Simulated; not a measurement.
# ZrBiP3: a trial structure relaxed

The task: take a trial cell of ZrBiP3 to zero force and stress.

Program: an electronic-structure code. Level of theory: DFT PBE, scalar-relativistic, plane waves, PAW. These are calculated values, not measurements.

**1. The system as given**

It takes space group Pm-3m (No. 221, cubic). Conventional cell: a = 4.655 Å, b = 4.655 Å, c = 4.655 Å, α = 90.00°, β = 90.00°, γ = 90.00°. Zr (site symmetry m-3m) has 6 P at 2.33 Å as nearest neighbours. Around Bi (site symmetry m-3m) lie 12 P at 3.29 Å. Around P (site symmetry 4/mmm) lie 2 Zr at 2.33 Å and 4 Bi at 3.29 Å.

Structure file:

```
CELL_PARAMETERS angstrom
4.65504 0.00000 0.00000
0.00000 4.65504 0.00000
0.00000 0.00000 4.65504
ATOMIC_POSITIONS crystal
Zr 0.50000 0.50000 0.50000
Bi 0.00000 0.00000 0.00000
P 0.50000 0.50000 0.00000
P 0.00000 0.50000 0.50000
P 0.50000 0.00000 0.50000
```

A structure generator made this guess: species swapped into a database cell of NaNbO3 (Pm-3m, No. 221), with Bi on the Na sites, Zr on the Nb sites and P on the O sites. Lengths come from tabulated atomic sizes and are only a guess.

**2. The guess as it stands, on a coarse mesh**

Input file input.yaml:

```yaml
crystal:
  lattice:
    - [4.65504015, 0.0, 0.0]
    - [0.0, 4.65504015, 0.0]
    - [0.0, 0.0, 4.65504015]
  atoms:
    - { symbol: Zr, position: [0.5, 0.5, 0.5] }
    - { symbol: Bi, position: [0.0, 0.0, 0.0] }
    - { symbol: P, position: [0.5, 0.5, 0.0] }
    - { symbol: P, position: [0.0, 0.5, 0.5] }
    - { symbol: P, position: [0.5, 0.0, 0.5] }
basis:
  ecutwfc: 420
kpoints:
  mp_grid: { grid: [4, 4, 4] }
hamiltonian:
  xc: pbe
scf:
  occupations: { method: gaussian, width: 0.1 }
  lower_state_search: "off"
output:
  forces: true
  stress: true
  eigenvalues: true
```

The run is started by

```bash
dft run input.yaml --threads 1 --pin off --max-ram 2048MiB --backend cpu --events-out ev --progress --plain --runs-dir out
```

Standard output (excerpt; [...] marks lines left out):

```text
[...]
SCF converged after 7 iterations
Free energy (F): -18844.217805 eV
[...]
E sigma→0 (E₀):  -18844.203888 eV
Entropy (-TS):   -0.027834 eV (-5.567 meV/atom)
Fermi energy:    10.993786 eV
[...]
--- Forces (eV/Å), atoms counted from 1 ---
  atom   1  Zr     0.00000000     0.00000000    -0.00000000
  atom   2  Bi    -0.00000000     0.00000000     0.00000000
  atom   3  P      0.00000000    -0.00000000    -0.00000000
  atom   4  P      0.00000000     0.00000000     0.00000000
  atom   5  P     -0.00000000    -0.00000000     0.00000000
[...]
--- Stress (GPa, compression-positive) ---
       24.854160       0.000000       0.000000
       -0.000000      24.854160       0.000000
        0.000000       0.000000      24.854160
  P = ⅓ Tr σ = 24.8542 GPa (248.542 kbar)
--- Band table (eV; the first three rows and the last of 10) ---
  k-point 0: bands = ["-36.5500", "-15.0201", "-15.0201", "-15.0201", "-12.4943", "-12.4943", "-12.4842", "-12.4842", "-12.4842", "-2.1287", "1.2894", "1.2894", "2.0740", "6.9069", "6.9069", "6.9069", "10.4402", "10.4402", "10.4402", "11.0122", "11.0122", "11.0122", "11.8664", "11.8664", [...]
[...]
```

Run time: 2 s. Hardware: 1 thread of Arm Neoverse V1, shared host; peak memory 0.35 GiB.

The probe gives pressure 24.9 GPa, largest force 0.00 eV/Å, gap on this mesh none (metal). A cheap, loose relaxation comes first.

**3. Rough relaxation on the coarse mesh**

input.yaml: that of step 2 with these lines changed.

```diff
@@ -24 +24,6 @@
   eigenvalues: true
+relax:
+  adjacent_minimum: "off"
+  f_tol: 0.04
+  max_steps: 70
+  cell: { stress_tol: 0.4 }
```

The run is started by

```bash
dft run input.yaml --threads 1 --pin off --max-ram 2048MiB --backend cpu --events-out ev --progress --plain --runs-dir out
```

Standard output:

```text
Warning: RAYON_NUM_THREADS=1 ignored (pool sized by the plan → 1); use --threads N
Engine: dft, aarch64-unknown-linux-gnu
Pseudopotentials: kind: paw
Pseudopotential: Zr, paw, valence charge 12, recommended cutoff 420 eV (normal), Zr.paw
Pseudopotential: Bi, paw, valence charge 15, recommended cutoff 420 eV (normal), Bi.paw
Pseudopotential: P, paw, valence charge 5, recommended cutoff 420 eV (normal), P.paw
Functional definition: PBE
  parameter kappa = 0.804
  parameter beta = 0.06672455060314922
  exchange = pbe_x(kappa = kappa, mu = beta*pi^2/3)
  correlation = pbe_c(beta = beta)
Crystal: 5 atoms, lattice volume = 100.872 Å³
Basis set: ecut = 420 eV, 1935 PW (Γ), exchange–correlation on 64×64×64 points (8 copies of the dense FFT grid, shifted against one another)
Bands: 26, of which v1, the nominal top of the filled ones, is band 21 counted from 1 (20 counted from 0)
Symmetry: 48 space group operations
Space group: Pm-3m (ITA 221), of the structure as read, at distance tolerance 4.7e-5 Å
k-points: 10 of 64
Non-local potential: Zr, projectors of the file, l = 0: 3, l = 1: 2, l = 2: 2, l = 3: 2
Non-local potential: Bi, projectors of the file, l = 0: 2, l = 1: 2, l = 2: 2, l = 3: 2
Non-local potential: P, projectors of the file, l = 0: 2, l = 1: 2, l = 2: 2
PAW form: soft (Blöchl's): semilocal exchange-correlation on the pseudo side does not see the compensation charge
PAW one-centre angular grid: Zr, 590 points (default); XC on 64 Gauss nodes
PAW one-centre angular grid: Bi, 590 points (default); XC on 64 Gauss nodes
PAW one-centre angular grid: P, 110 points (default); XC on 64 Gauss nodes
Initial density: superposition of atomic densities (neutral atoms: chi_scale 0, normalization atom), corrected by the library's trained network
Initial wavefunctions: pseudopotential atomic-orbital guess
Functional: x = pbe(κ = 0.804, μ = 0.2195149727645171), c = pbe(β = 0.06672455060314922)
SCF iter   1: F=—  HF=-18844.219422 eV  |F-HF|=—  |Δ(HF+E_count)|=         —  Δρ=3.77e-3  dr2=1.36e-2  ethr=1.77e-3  ⟨swp⟩=8.4  Hψ=1369  notcnv=0
preconditioner: auto → Kerker (q_TF=auto, 2.358 Å⁻¹)  [metal: Δε(μ)=0.029 eV  Ē_g=6.783 eV  σ=0.100 eV  W_gap=0.16  n_scr=26 (ndim 8)  ℏωp=18.1 eV  f_vac=0.000  D(μ)=5.40/eV (n_scr^D=56)]
SCF iter   2: F=—  HF=-18844.218874 eV  |F-HF|=—  |Δ(HF+E_count)|=   5.47e-4  Δρ=2.20e-3  dr2=4.41e-3  ethr=3.24e-5  ⟨swp⟩=2.1  Hψ=498  notcnv=0  defer=2
SCF iter   3: F=—  HF=-18844.217869 eV  |F-HF|=—  |Δ(HF+E_count)|=   1.01e-3  Δρ=5.52e-4  dr2=7.09e-4  ethr=1.05e-5  ⟨swp⟩=2.1  Hψ=362  notcnv=0  defer=2
SCF iter   4: F=—  HF=-18844.217753 eV  |F-HF|=—  |Δ(HF+E_count)|=   1.16e-4  Δρ=1.64e-4  dr2=4.55e-5  ethr=1.69e-6  ⟨swp⟩=2.3  Hψ=337  notcnv=0  defer=2
SCF iter   5: F=—  HF=-18844.217805 eV  |F-HF|=—  |Δ(HF+E_count)|=   5.21e-5  Δρ=3.45e-5  dr2=9.42e-7  ethr=1.08e-7  ⟨swp⟩=2.2  Hψ=351  notcnv=0  defer=2
SCF iter   6: F=—  HF=-18844.217805 eV  |F-HF|=—  |Δ(HF+E_count)|=   8.49e-9  Δρ=7.86e-6  dr2=1.12e-7  ethr=2.38e-10  ⟨swp⟩=9.6  Hψ=1436  notcnv=0
SCF iter   7: F=-18844.217805 eV  HF=-18844.217805 eV  |F-HF|=4.00e-10  |Δ(HF+E_count)|=   3.95e-9  Δρ=1.24e-6  dr2=1.94e-9  ethr=2.38e-10  ⟨swp⟩=4.4  Hψ=827  notcnv=0
SCF 1 converged in 7 iterations: F = -18844.217805 eV  dr2 = 1.94e-9
relax step   1: F+E_penalty+E_count = -18844.21780511 eV  Δ(F+E_penalty+E_count) = +0.000e0 eV  max|allowed force component| = 2.033e-29 eV/Å  Δτ_max = 0.0000 Å  P = +24.854 GPa  Ω = 100.872 Å³  (7 SCF iters, dr2 threshold 1.00e-7 eV, accepted)
Crystal: 5 atoms, lattice volume = 116.355 Å³
Basis set: ecut = 420 eV, 2301 PW (Γ), exchange–correlation on 64×64×64 points (8 copies of the dense FFT grid, shifted against one another)
Initial density: handed on by an earlier stage of this run
Initial wavefunctions: those handed on with the density
SCF iter   1: F=—  HF=-18846.048695 eV  |F-HF|=—  |Δ(HF+E_count)|=         —  Δρ=1.74e-2  dr2=1.71e0  ethr=3.10e-3  ⟨swp⟩=8.7  Hψ=1394  notcnv=0
preconditioner: auto → Kerker (q_TF=auto, 2.302 Å⁻¹)  [metal: Δε(μ)=0.048 eV  Ē_g=6.289 eV  σ=0.100 eV  W_gap=0.26  n_scr=26 (ndim 8)  ℏωp=16.9 eV  f_vac=0.000  D(μ)=6.38/eV (n_scr^D=56)]
SCF iter   2: F=—  HF=-18845.766332 eV  |F-HF|=—  |Δ(HF+E_count)|=   2.82e-1  Δρ=8.45e-3  dr2=3.89e-1  ethr=3.10e-3  ⟨swp⟩=2.0  Hψ=368  notcnv=0  defer=2
SCF iter   3: F=—  HF=-18845.677870 eV  |F-HF|=—  |Δ(HF+E_count)|=   8.85e-2  Δρ=2.29e-3  dr2=1.57e-2  ethr=9.26e-4  ⟨swp⟩=2.6  Hψ=397  notcnv=0  defer=3
SCF iter   4: F=—  HF=-18845.675794 eV  |F-HF|=—  |Δ(HF+E_count)|=   2.08e-3  Δρ=9.05e-4  dr2=1.79e-3  ethr=3.74e-5  ⟨swp⟩=2.2  Hψ=382  notcnv=0  defer=2
SCF iter   5: F=—  HF=-18845.676028 eV  |F-HF|=—  |Δ(HF+E_count)|=   2.34e-4  Δρ=3.06e-4  dr2=1.61e-4  ethr=4.26e-6  ⟨swp⟩=2.5  Hψ=366  notcnv=0  defer=2
SCF iter   6: F=—  HF=-18845.676268 eV  |F-HF|=—  |Δ(HF+E_count)|=   2.40e-4  Δρ=6.65e-5  dr2=8.25e-6  ethr=3.84e-7  ⟨swp⟩=2.0  Hψ=371  notcnv=0  defer=2
SCF iter   7: F=-18845.676272 eV  HF=-18845.676272 eV  |F-HF|=6.31e-9  |Δ(HF+E_count)|=   4.44e-6  Δρ=1.39e-5  dr2=3.57e-7  ethr=1.19e-9  ⟨swp⟩=8.2  Hψ=1541  notcnv=0
SCF 2 converged in 7 iterations: F = -18845.676272 eV  dr2 = 3.57e-7
relax step   2: F+E_penalty+E_count = -18845.67627195 eV  Δ(F+E_penalty+E_count) = -1.458e0 eV  max|allowed force component| = 5.759e-30 eV/Å  Δτ_max = 0.0000 Å  P = +7.082 GPa  Ω = 116.355 Å³  energy of the carried Pulay correction = -3.555e-3 eV  (7 SCF iters, dr2 threshold 5.00e-7 eV, accepted)
Crystal: 5 atoms, lattice volume = 123.920 Å³
Basis set: ecut = 420 eV, 2469 PW (Γ), exchange–correlation on 64×64×64 points (8 copies of the dense FFT grid, shifted against one another)
iter 1 solved again at ethr=6.14e-4 eV; its pass at ethr=3.10e-3 eV (dr2=2.58e-1 eV) is discarded
SCF iter   1: F=—  HF=-18845.929030 eV  |F-HF|=—  |Δ(HF+E_count)|=         —  Δρ=6.54e-3  dr2=2.61e-1  ethr=6.14e-4  ⟨swp⟩=1.4  Hψ=1640  notcnv=0
preconditioner: auto → Kerker (q_TF=auto, 2.278 Å⁻¹)  [metal: Δε(μ)=0.061 eV  Ē_g=6.099 eV  σ=0.100 eV  W_gap=0.32  n_scr=26 (ndim 8)  ℏωp=16.3 eV  f_vac=0.000  D(μ)=5.28/eV (n_scr^D=32)]
SCF iter   2: F=—  HF=-18845.886317 eV  |F-HF|=—  |Δ(HF+E_count)|=   4.27e-2  Δρ=3.12e-3  dr2=5.85e-2  ethr=6.14e-4  ⟨swp⟩=2.1  Hψ=304  notcnv=0
SCF iter   3: F=—  HF=-18845.872830 eV  |F-HF|=—  |Δ(HF+E_count)|=   1.35e-2  Δρ=7.45e-4  dr2=1.77e-3  ethr=1.39e-4  ⟨swp⟩=2.0  Hψ=348  notcnv=0
SCF iter   4: F=—  HF=-18845.872569 eV  |F-HF|=—  |Δ(HF+E_count)|=   2.61e-4  Δρ=2.86e-4  dr2=1.91e-4  ethr=4.20e-6  ⟨swp⟩=2.1  Hψ=400  notcnv=0
SCF iter   5: F=—  HF=-18845.872769 eV  |F-HF|=—  |Δ(HF+E_count)|=   2.00e-4  Δρ=1.19e-4  dr2=2.65e-5  ethr=4.54e-7  ⟨swp⟩=2.1  Hψ=366  notcnv=0
SCF iter   6: F=—  HF=-18845.872784 eV  |F-HF|=—  |Δ(HF+E_count)|=   1.53e-5  Δρ=2.77e-5  dr2=1.37e-6  ethr=6.30e-8  ⟨swp⟩=2.0  Hψ=369  notcnv=0
SCF iter   7: F=-18845.872785 eV  HF=-18845.872785 eV  |F-HF|=2.83e-8  |Δ(HF+E_count)|=   1.03e-6  Δρ=7.65e-6  dr2=9.67e-8  ethr=1.19e-9  ⟨swp⟩=8.8  Hψ=1270  notcnv=0
SCF 3 converged in 7 iterations: F = -18845.872785 eV  dr2 = 9.67e-8
relax step   3: F+E_penalty+E_count = -18845.87278487 eV  Δ(F+E_penalty+E_count) = -1.965e-1 eV  max|allowed force component| = 4.851e-30 eV/Å  Δτ_max = 0.0000 Å  P = +1.595 GPa  Ω = 123.920 Å³  energy of the carried Pulay correction = -5.116e-3 eV  (7 SCF iters, dr2 threshold 5.00e-7 eV, accepted)
Crystal: 5 atoms, lattice volume = 126.306 Å³
Basis set: ecut = 420 eV, 2517 PW (Γ), exchange–correlation on 64×64×64 points (8 copies of the dense FFT grid, shifted against one another)
iter 1 solved again at ethr=4.95e-5 eV; its pass at ethr=3.10e-3 eV (dr2=2.08e-2 eV) is discarded
SCF iter   1: F=—  HF=-18845.889973 eV  |F-HF|=—  |Δ(HF+E_count)|=         —  Δρ=1.82e-3  dr2=2.07e-2  ethr=4.95e-5  ⟨swp⟩=1.9  Hψ=1458  notcnv=0
preconditioner: auto → Kerker (q_TF=auto, 2.271 Å⁻¹)  [metal: Δε(μ)=0.071 eV  Ē_g=6.048 eV  σ=0.100 eV  W_gap=0.37  n_scr=26 (ndim 8)  ℏωp=16.2 eV  f_vac=0.000  D(μ)=5.19/eV (n_scr^D=32)]
SCF iter   2: F=—  HF=-18845.886504 eV  |F-HF|=—  |Δ(HF+E_count)|=   3.47e-3  Δρ=8.74e-4  dr2=4.94e-3  ethr=4.94e-5  ⟨swp⟩=1.6  Hψ=281  notcnv=0
SCF iter   3: F=—  HF=-18845.885381 eV  |F-HF|=—  |Δ(HF+E_count)|=   1.12e-3  Δρ=1.87e-4  dr2=1.08e-4  ethr=1.18e-5  ⟨swp⟩=2.2  Hψ=342  notcnv=0
SCF iter   4: F=—  HF=-18845.885541 eV  |F-HF|=—  |Δ(HF+E_count)|=   1.60e-4  Δρ=7.20e-5  dr2=1.01e-5  ethr=2.56e-7  ⟨swp⟩=2.1  Hψ=366  notcnv=0
SCF iter   5: F=—  HF=-18845.885545 eV  |F-HF|=—  |Δ(HF+E_count)|=   3.43e-6  Δρ=2.25e-5  dr2=1.22e-6  ethr=2.42e-8  ⟨swp⟩=2.5  Hψ=370  notcnv=0
SCF iter   6: F=-18845.885545 eV  HF=-18845.885545 eV  |F-HF|=2.63e-8  |Δ(HF+E_count)|=   4.49e-7  Δρ=6.80e-6  dr2=8.05e-8  ethr=1.19e-9  ⟨swp⟩=7.9  Hψ=1212  notcnv=0
SCF 4 converged in 6 iterations: F = -18845.885545 eV  dr2 = 8.05e-8
relax step   4: F+E_penalty+E_count = -18845.88554534 eV  Δ(F+E_penalty+E_count) = -1.276e-2 eV  max|allowed force component| = 5.075e-30 eV/Å  Δτ_max = 0.0000 Å  P = +0.206 GPa  Ω = 126.306 Å³  energy of the carried Pulay correction = -5.587e-3 eV  (6 SCF iters, dr2 threshold 5.00e-7 eV, accepted)
Basis set: ecut = 420 eV, 2517 PW (Γ), exchange–correlation on 72×72×72 points (8 copies of the dense FFT grid, shifted against one another)
Initial wavefunctions: pseudopotential atomic-orbital guess (no wavefunctions were taken with the density)
iter 1 solved again at ethr=1.20e-7 eV; its pass at ethr=3.10e-3 eV (dr2=5.03e-5 eV) is discarded
SCF iter   1: F=—  HF=-18845.891732 eV  |F-HF|=—  |Δ(HF+E_count)|=         —  Δρ=9.09e-4  dr2=3.55e-5  ethr=1.20e-7  ⟨swp⟩=4.1  Hψ=2246  notcnv=0
preconditioner: auto → Kerker (q_TF=auto, 2.271 Å⁻¹)  [metal: Δε(μ)=0.075 eV  Ē_g=6.053 eV  σ=0.100 eV  W_gap=0.38  n_scr=26 (ndim 8)  ℏωp=16.2 eV  f_vac=0.000  D(μ)=5.20/eV (n_scr^D=32)]
SCF iter   2: F=—  HF=-18845.897493 eV  |F-HF|=—  |Δ(HF+E_count)|=   5.76e-3  Δρ=4.63e-4  dr2=8.90e-6  ethr=8.44e-8  ⟨swp⟩=2.0  Hψ=375  notcnv=0
SCF iter   3: F=—  HF=-18845.899441 eV  |F-HF|=—  |Δ(HF+E_count)|=   1.95e-3  Δρ=2.06e-5  dr2=7.38e-8  ethr=2.12e-8  ⟨swp⟩=2.0  Hψ=381  notcnv=0
SCF iter   4: F=—  HF=-18845.899437 eV  |F-HF|=—  |Δ(HF+E_count)|=   4.37e-6  Δρ=3.32e-6  dr2=1.15e-8  ethr=1.76e-10  ⟨swp⟩=2.6  Hψ=489  notcnv=0
SCF iter   5: F=-18845.899437 eV  HF=-18845.899437 eV  |F-HF|=1.93e-10  |Δ(HF+E_count)|=   2.47e-8  Δρ=9.77e-7  dr2=2.97e-9  ethr=7.62e-12  ⟨swp⟩=8.0  Hψ=1242  notcnv=0
SCF 5 converged in 5 iterations: F = -18845.899437 eV  dr2 = 2.97e-9
relax step   5: F+E_penalty+E_count = -18845.89943713 eV  Δ(F+E_penalty+E_count) = -1.389e-2 eV  max|allowed force component| = 2.393e-30 eV/Å  Δτ_max = 0.0000 Å  P = +0.362 GPa  Ω = 126.306 Å³  stress off target by 3.62e-1 GPa  SCF on the basis re-selected at this cell (its energy is not comparable with the rows above)  (5 SCF iters)
basis re-selected at this cell: Δ(F+E_penalty+E_count) = -1.389e-2 eV, ΔP = +0.156 GPa vs the last step (what re-selecting the basis moved, of the pressure what is left beyond the Pulay correction that the steps carried, after the strain that the cell walked since its last selection, with what the two solves' SCF thresholds leave and, on support functions, any second-order correction that the steps lacked; it is no measure of the basis error at this ecutwfc). The dense FFT grid was sized anew with the basis: this SCF ran on 36×36×36 points, the steps before it on 32×32×32, so part of this shift can come from that change (see relax.cell in the input reference). This SCF's stress stands 3.62e-1 GPa from its target on what of the cell is left free (relax.cell.stress_tol is 4.00e-1 GPa) and its largest allowed force component is 2.39e-30 eV/Å (relax.f_tol is 4.00e-2 eV/Å): within both
SCF converged after 5 iterations
Free energy (F): -18845.899437 eV
Harris-Foulkes:  -18845.899437 eV  (|F-HF|=1.93e-10)
Internal energy: -18845.873419 eV  (E = F + TS)
E sigma→0 (E₀):  -18845.886428 eV
Entropy (-TS):   -0.026018 eV (-5.204 meV/atom)
Fermi energy:    7.994759 eV
--- Per-component energies (eV) ---
  E_band       = -272.300399
  E_kinetic    = 838.413540
  E_local      = -2718.598319  (includes V_loc(G=0)·N_el)
  E_nonlocal   = 742.505284
  E_hartree    = 883.160786
  E_xc         = -493.249337
  E_vxc        = -511.734143  (∫ρ·V_xc dr)
  E_paw        = -15324.990505  (= ΣΔE_a)
  E_vpaw       = -389.209310  (= ΣTr[D̂ρ^β])
  E_aug_tail   = -0.000398  (compensation charges beyond the density's cutoff)
  E_ewald      = -2773.114469
  E_smearing   = -0.026018  (= −TS)
  E_closure    = 0.000000  (closes the sum)
  Σ components = -18845.899437   (vs F -18845.899437, Δ=0.00e0)
--- Forces (eV/Å), atoms counted from 1 ---
  atom   1  Zr     0.00000000    -0.00000000     0.00000000
  atom   2  Bi     0.00000000    -0.00000000     0.00000000
  atom   3  P     -0.00000000     0.00000000     0.00000000
  atom   4  P      0.00000000    -0.00000000     0.00000000
  atom   5  P      0.00000000    -0.00000000     0.00000000
  max |Σ_I F_I| component: 3.81e-30 eV/Å
--- Stress (GPa, compression-positive) ---
        0.361905       0.000000      -0.000000
        0.000000       0.361905      -0.000000
       -0.000000      -0.000000       0.361905
  P = ⅓ Tr σ = 0.3619 GPa (3.619 kbar)
--- Band table (eV; the first three rows and the last of 10) ---
  k-point 0: bands = ["-40.4782", "-18.6533", "-18.6533", "-18.6533", "-15.5625", "-15.5625", "-15.5566", "-15.5566", "-15.5566", "-4.0128", "-1.3645", "-1.3436", "-1.3436", "4.5590", "4.5590", "4.5590", "7.5801", "7.5801", "7.5801", "8.0905", "8.0905", "8.0905", "8.4050", "8.4050", "8.4050", "10.5892"]
  k-point 1: bands = ["-40.4781", "-18.6627", "-18.6531", "-18.6531", "-15.5624", "-15.5614", "-15.5569", "-15.5569", "-15.5566", "-3.7311", "-1.8385", "-1.3225", "-1.0739", "4.7526", "4.7526", "4.7822", "6.5480", "6.5480", "6.8853", "7.1790", "8.1008", "8.1008", "8.4516", "9.0818", "9.4622", "9.4622"]
  k-point 2: bands = ["-40.4779", "-18.6720", "-18.6528", "-18.6528", "-15.5623", "-15.5603", "-15.5572", "-15.5572", "-15.5566", "-3.2096", "-2.5367", "-1.3010", "-0.7388", "4.4993", "5.0883", "5.0883", "5.8351", "5.8351", "6.8569", "7.1260", "7.5830", "8.4361", "8.4361", "8.5001", "8.9078", "8.9078"]
  k-point 9: bands = ["-40.4774", "-18.6709", "-18.6709", "-18.6709", "-15.5591", "-15.5591", "-15.5579", "-15.5579", "-15.5579", "-2.6950", "-1.1326", "-1.1326", "-1.1326", "3.3383", "3.3383", "3.3383", "3.4695", "4.9516", "4.9516", "9.1950", "9.1950", "9.1950", "9.3985", "9.3985", "9.3985", "12.9460"]
--- Relaxed structure (4 steps of the walk, 4 accepted, 1 SCFs on fresh bases) ---
  F+E_penalty+E_count = -18845.89943713 eV   max|allowed force component| = 2.393e-30 eV/Å   (the final SCF, on the basis selected at the relaxed cell)
  cell:  # Å, volume = 126.3061 Å³
    - [5.017354229048134, 2.6481536735324493e-34, -1.79753461476142e-33]
    - [5.216060266048764e-34, 5.017354229048134, 0.0]
    - [-2.0543252740130515e-33, 0.0, 5.017354229048134]
  atoms:
    - { symbol: Zr, position: [0.5, 0.5, 0.5] }
    - { symbol: Bi, position: [-1.2411901180187134e-35, 1.3650936454243972e-35, -7.541953842132506e-37] }
    - { symbol: P, position: [0.5, 0.5, 5.3871098872261404e-37] }
    - { symbol: P, position: [6.981694413862671e-36, 0.5, 0.5] }
    - { symbol: P, position: [0.5, -3.587815184898881e-36, 0.5] }
```

It took 12 s on 1 thread of Arm Neoverse V1, shared host; peak memory 0.39 GiB.

Relaxation path:

| step | energy from step 1 (eV/cell) | largest force component (eV/Å) | pressure (GPa) | volume (Å³) |
| --- | --- | --- | --- | --- |
| 1 | 0.0000 | 0.0000 | 24.85 | 100.87 |
| 2 | -1.4585 | 0.0000 | 7.08 | 116.36 |
| 3 | -1.6550 | 0.0000 | 1.60 | 123.92 |
| 4 | -1.6677 | 0.0000 | 0.21 | 126.31 |
| 5 | -1.6816 | 0.0000 | 0.36 | 126.31 |

Step 1 is the start. Step 5 repeats the geometry before it on a plane-wave basis chosen anew for that cell, so its energy need not be comparable with the rows above.

|  | before | after | change |
| --- | --- | --- | --- |
| a (Å) | 4.655 | 5.017 | +7.8 % |
| b (Å) | 4.655 | 5.017 | +7.8 % |
| c (Å) | 4.655 | 5.017 | +7.8 % |
| volume (Å³/atom) | 20.17 | 25.26 | +25.2 % |
| shortest distance (Å) | 2.328 | 2.509 | +7.8 % |
| space group (0.01 Å) | Pm-3m | Pm-3m | same |

Forces and stress were held to the start's 48 operations: a distortion of lower symmetry was not tested.

[end of part 1 of 2]
